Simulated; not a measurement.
# Ga4BiAs3: a trial structure relaxed, part 4 of 4

Where does Ga4BiAs3 go from the start given, BaMg4Si3 type (P4/mmm, No. 123)?

DFT PBE, scalar-relativistic, plane waves, PAW. Earlier steps stand in the parts before.

## Step 5: Variant: xc r2scan, ecutwfc left out

Contents of input.yaml:

```yaml
crystal:
  lattice:
    - [4.3074134653, 0.0, 0.0]
    - [0.0, 4.3074134653, 0.0]
    - [0.0, 0.0, 9.9140601716]
  atoms:
    - { symbol: Ga, position: [0.0, 0.5, 0.3182193308] }
    - { symbol: Ga, position: [0.5, 0.0, 0.3182193308] }
    - { symbol: Ga, position: [0.0, 0.5, 0.6817806692] }
    - { symbol: Ga, position: [0.5, 0.0, 0.6817806692] }
    - { symbol: Bi, position: [0.0, 0.0, 0.0] }
    - { symbol: As, position: [0.0, 0.0, 0.5] }
    - { symbol: As, position: [0.5, 0.5, 0.1513926066] }
    - { symbol: As, position: [0.5, 0.5, 0.8486073934] }
kpoints:
  mp_grid: { grid: [10, 10, 4] }
hamiltonian:
  xc: r2scan
scf:
  occupations: { method: gaussian, width: 0.1 }
output:
  forces: true
  eigenvalues: true
  stress: true
```

The run is started by

```
dft run input.yaml --threads 1 --pin off --max-ram 2560MiB --backend cpu --events-out ev --progress --plain --runs-dir out
```

The program printed, cut to the lines that bear on the results:

```text
Warning: RAYON_NUM_THREADS=1 ignored (pool sized by the plan → 1); use --threads N
[...]
Pseudopotentials: kind: paw
Pseudopotential: Ga, paw, valence charge 13, recommended cutoff 500 eV (meta_gga), Ga.paw
Pseudopotential: Bi, paw, valence charge 15, recommended cutoff 500 eV (meta_gga), Bi.paw
Pseudopotential: As, paw, valence charge 15, recommended cutoff 500 eV (meta_gga), As.paw
Functional definition: r2SCAN
[...]
Crystal: 8 atoms, lattice volume = 183.944 Å³
[...]
  atom   5  Bi    -0.00000000    -0.00000000     0.00000000
  atom   6  As     0.00000000    -0.00000000     0.00000000
  atom   7  As     0.00000000     0.00000000     0.33319942
  atom   8  As     0.00000000     0.00000000    -0.33319942
[...]
--- Stress (GPa, compression-positive) ---
       -1.780951       0.000000       0.000000
        0.000000      -1.780951       0.000000
        0.000000       0.000000      -1.318065
  P = ⅓ Tr σ = -1.6267 GPa (-16.267 kbar)
--- Band table (eV; the first three rows and the last of 63) ---
[...]
```

It took 48 s on 1 thread of Intel Xeon 6975P-C (Granite Rapids), shared host; peak memory 1.2 GiB.

```tsv
run	ending	energy change	pressure (GPa)	gap (eV)	force (eV/Å)	cycles	time
step 4	converged	-	0.0	0.00	0.00	-	2.3 min
variant	converged	not comparable	-1.6	0.00	0.33	8	48 s
```

Total energies don't compare across a change of functional; the pressure goes from 0.0 to -1.6 GPa and the largest force goes from 0.00 to 0.33 eV/Å. The cutoff changed too.

## Step 6: Results

This closing draws on all 4 parts.

Formation energies count from the elements, computed with the same settings in runs not shown here.

Rows marked E are candidates relaxed earlier by the same steps.

| candidate | start | space group at the end | atoms | volume (Å³/atom) | energy above the lowest (meV/atom) | gap on the mesh (eV) | formation energy (eV/atom) |
| --- | --- | --- | --- | --- | --- | --- | --- |
| E1 | RbZn4As3 type (P4/mmm, No. 123) | P4/mmm | 8 | 23.10 | 0.0 | 0.00 | +0.086 |
| A | BaMg4Si3 type (P4/mmm, No. 123) | P4/mmm | 8 | 22.99 | 3.8 | 0.00 | +0.089 |

In words: E1 (P4/mmm) is lowest, 4 meV/atom under A. The ranking holds among these candidates alone. The lowest formation energy here, +0.09 eV/atom, is positive, so the elements lie lower than the structures tried; another structure of the compound can lie lower. The runs treat Bi without spin-orbit coupling.
